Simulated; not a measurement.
B2H4Si, SMILES B1B[SiH2]1: the interaction energy of a dimer with the counterpoise correction, run with the Python package of the program (0.2.0).

`b2h4si.py`
```python
import logging
import sys

import dft as az

logging.basicConfig(stream=sys.stdout, format="[%(levelname)s] %(message)s")
logger = logging.getLogger("dft_job")
logger.setLevel(logging.INFO)

BASIS = "def2-SVP"
METHOD = "mp2"

FIRST = [
    ("B", (-1.0511, -0.3599, -0.2087)),
    ("B", (0.5269, -0.3662, -0.9417)),
    ("Si", (0.2866, 0.434, 0.72)),
    ("H", (-2.1759, -0.5607, -0.2976)),
    ("H", (1.2388, -0.6819, -1.8525)),
    ("H", (0.3555, 1.9182, 0.7163)),
    ("H", (0.8195, -0.3837, 1.864)),
]
SECOND = [
    ("B", (-1.1669, -1.8516, 3.2252)),
    ("B", (-2.5257, -1.335, 2.2692)),
    ("Si", (-2.7831, -2.5477, 3.6557)),
    ("H", (-0.0325, -1.8767, 3.3864)),
    ("H", (-2.9628, -0.6646, 1.3773)),
    ("H", (-3.0833, -3.9375, 3.2247)),
    ("H", (-3.4165, -1.9397, 4.8766)),
]

def energy(atoms, ghosts=()):
    molecule = az.Crystal.molecule()
    for symbol, xyz in atoms:
        molecule = molecule.atom(symbol, xyz)
    calc = (
        molecule.calculation()
        .basis(gaussian=BASIS)
        .correlation(METHOD)
    )
    deck = calc.input()
    if ghosts:
        deck = deck.set(az.key.basis.gaussian.ghost_atoms, [{"symbol": s, "position_ang": list(xyz)} for s, xyz in ghosts])
    return az.Session.from_dict(deck).plan().execute().report["free_energy_ev"]

both = energy(FIRST + SECOND)
alone = energy(FIRST) + energy(SECOND)
ghosted = energy(FIRST, SECOND) + energy(SECOND, FIRST)
logger.info(f"dimer {both:.6f} eV")
logger.info(f"interaction, uncorrected   {(both - alone):8.3f} eV")
logger.info(f"interaction, counterpoise  {(both - ghosted):8.3f} eV")
logger.info(f"basis-set superposition    {(alone - ghosted):8.3f} eV")
```

How large is the interaction at this pose, and how much of it is basis-set superposition?

Uncorrected it is 0.339 eV, with the counterpoise correction 0.412 eV; the difference, 0.073 eV, is the superposition error. In this basis both values are repulsive.

The output:

`python b2h4si.py` gives:
```text
[INFO] dimer -18534.222966 eV
[INFO] interaction, uncorrected      0.339 eV
[INFO] interaction, counterpoise     0.412 eV
[INFO] basis-set superposition       0.073 eV
```

Total energies depend on the basis set; only differences at equal settings carry meaning. The dimer is a generated trial pose of unrelaxed monomers, not a minimum, so the figure is no binding energy, and the basis set is small. Finished in 15 s on 1 thread of Arm Neoverse V2, on a shared host, peak memory 0.4 GiB.
